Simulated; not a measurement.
# CsMn: a trial structure relaxed

Aim: relax CsMn from this start, nickel arsenide type (P6_3/mmc, No. 194), and see where it ends.

Method: DFT PBE, scalar-relativistic, plane waves, PAW.

**1. The structure to begin with**

The structure is hexagonal, space group P6_3/mmc (No. 194). The conventional cell has a = 4.434 Å, b = 4.434 Å, c = 6.334 Å, α = 90.00°, β = 90.00°, γ = 120.00°. Cs (site symmetry -3m) has 6 Mn at 3.01 Å and 2 Cs at 3.17 Å as nearest neighbours. Mn (site symmetry -6m2) is surrounded by 6 Cs at 3.01 Å.

As a file:

```xyz
4
Lattice="4.4339 0.0000 0.0000 -2.2169 3.8399 0.0000 0.0000 0.0000 6.3341" Properties=species:S:1:pos:R:3 pbc="T T T"
Cs    0.0000    0.0000    0.0000
Cs    0.0000    0.0000    3.1671
Mn    0.0000    2.5599    1.5835
Mn    2.2169    1.2800    4.7506
```

**2. A first look at the start**

input.yaml reads:

```yaml
crystal:
  lattice:
    - [4.4338844015, 0.0, 0.0]
    - [-2.2169422007, 3.8398565291, 0.0]
    - [0.0, 0.0, 6.3341211047]
  atoms:
    - { symbol: Cs, position: [0.0, 0.0, 0.0] }
    - { symbol: Cs, position: [0.0, 0.0, 0.5] }
    - { symbol: Mn, position: [0.3333333333, 0.6666666667, 0.25], spin: 4.0 }
    - { symbol: Mn, position: [0.6666666667, 0.3333333333, 0.75], spin: 4.0 }
basis:
  ecutwfc: 420
kpoints:
  mp_grid: { grid: [6, 6, 4] }
hamiltonian:
  xc: pbe
scf:
  occupations: { method: gaussian, width: 0.1 }
  lower_state_search: "off"
output:
  forces: true
  stress: true
  eigenvalues: true
  populations: true
magnetization:
  spin_polarized: true
```

The run is started by

```
> dft run input.yaml --threads 1 --pin off --max-ram 2560MiB --backend cpu --events-out ev --progress --plain --runs-dir out
```

Standard output, cut to the lines that bear on the results:

```text
Warning: RAYON_NUM_THREADS=1 ignored (pool sized by the plan → 1); use --threads N
[...]
Pseudopotentials: kind: paw
Pseudopotential: Cs, paw, valence charge 9, recommended cutoff 420 eV (normal), Cs.paw
Pseudopotential: Mn, paw, valence charge 15, recommended cutoff 420 eV (normal), Mn.paw
Functional definition: PBE
[...]
Crystal: 4 atoms, lattice volume = 107.841 Å³
Basis set: ecut = 420 eV, 2115 PW (Γ), exchange–correlation on 60×60×90 points (8 copies of the dense FFT grid, shifted against one another)
Bands: 34, of which v1, the nominal top of the filled ones, is band 24 counted from 1 (23 counted from 0)
Symmetry: 24 space group operations
Space group: P63/mmc (ITA 194), of the structure as read, at distance tolerance 4.8e-5 Å
[...]
Fermi energy:    10.610704 eV
[...]
--- Forces (eV/Å), atoms counted from 1 ---
  atom   1  Cs     0.00000000    -0.00000000     0.00000000
  atom   2  Cs     0.00000000    -0.00000000     0.00000000
  atom   3  Mn     0.00000000    -0.00000000     0.00000000
  atom   4  Mn    -0.00000000     0.00000000     0.00000000
[...]
--- Stress (GPa, compression-positive) ---
       11.371781       0.000000       0.000000
       -0.000000      11.371781       0.000000
        0.000000       0.000000      15.271768
  P = ⅓ Tr σ = 12.6718 GPa (126.718 kbar)
--- Band table (eV; the first three rows and the last of 42) ---
[...]
--- Löwdin populations: 4 sites ---
  site symbol       q [e]    m [muB]
     0     Cs      8.3836     0.0074
     1     Cs      8.3836     0.0074
     2     Mn     15.0183     4.1466
     3     Mn     15.0183     4.1466
  spilling = 0.024919 (of n_electrons = 48.000000)
```

It took 11 s on 1 thread of Intel Xeon 6975P-C (Granite Rapids), shared host; peak memory 0.46 GiB.

Site by site:

```
atom  moment in the atom's sphere (μB)  Löwdin electrons
 Cs1                              0.02              8.38
 Cs2                              0.02              8.38
 Mn3                              3.94             15.02
 Mn4                              3.94             15.02
```

The Löwdin counts miss 1.20 of the 48 electrons, which the atomic orbitals do not span, so they are no charges.

From the probe: pressure 12.7 GPa, largest force 0.00 eV/Å, gap on this mesh none (metal). With stress or forces this large, a rough relaxation on a coarse mesh goes ahead of the careful one.

(Continued in part 2 of 4.)
